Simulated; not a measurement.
# SeO2: the cost of one run

Computed with an electronic-structure code (DFT PBE, scalar-relativistic, plane waves, PAW, unless a step's input says otherwise).

4 further runs of the same task are left out: 4 set aside as unsound or not needed.

### Step 1. The system as given

The structure is hexagonal, space group P6/mmm (No. 191). The conventional cell has a = 3.537 Å, b = 3.537 Å, c = 3.819 Å, α = 90.00°, β = 90.00°, γ = 120.00°. Around Se (site symmetry 6/mmm) lie 12 O at 2.80 Å. O (site symmetry -6m2) has 3 O at 2.04 Å as nearest neighbours.

Structure file:

```cif
data_structure
_symmetry_space_group_name_H-M 'P 1'
_symmetry_Int_Tables_number 1
_cell_length_a 3.5371
_cell_length_b 3.5371
_cell_length_c 3.8191
_cell_angle_alpha 90.000
_cell_angle_beta 90.000
_cell_angle_gamma 120.000
_cell_volume 41.38
loop_
_atom_site_label
_atom_site_type_symbol
_atom_site_fract_x
_atom_site_fract_y
_atom_site_fract_z
_atom_site_occupancy
Se1 Se 0.00000 0.00000 0.00000 1
O1 O 0.33333 0.66667 0.50000 1
O2 O 0.66667 0.33333 0.50000 1
```

This is candidate A: AlB2 type (P6/mmm, No. 191).

(A quick probe on a coarse mesh, which set the mesh and smearing, is not shown.)

### Step 3. A loose first relaxation (candidate A)

input.yaml

```yaml
crystal:
  lattice:
    - [3.5371031258, 0.0, 0.0]
    - [-1.7685515629, 3.0632211628, 0.0]
    - [0.0, 0.0, 3.8191312821]
  atoms:
    - { symbol: Se, position: [0.0, 0.0, 0.0], spin: 0.76 }
    - { symbol: O, position: [0.3333333333, 0.6666666667, 0.5], spin: 0.3 }
    - { symbol: O, position: [0.6666666667, 0.3333333333, 0.5], spin: 0.3 }
basis:
  ecutwfc: 420
kpoints:
  mp_grid: { grid: [6, 6, 4] }
hamiltonian:
  xc: pbe
scf:
  occupations: { method: gaussian, width: 0.1 }
  lower_state_search: "off"
output:
  forces: true
  stress: true
  eigenvalues: true
  populations: true
magnetization:
  spin_polarized: true
relax:
  adjacent_minimum: "off"
  f_tol: 0.04
  max_steps: 70
  cell: { stress_tol: 0.4 }
```

Launch:

```
> dft run input.yaml --threads 1 --pin off --max-ram 2560MiB --backend cpu --events-out ev --progress --plain --runs-dir out
```

What time and memory should one allow on 1 thread of Intel Xeon 6975P-C (Granite Rapids), shared host?

About 24 s, with a peak of 0.36 GiB.
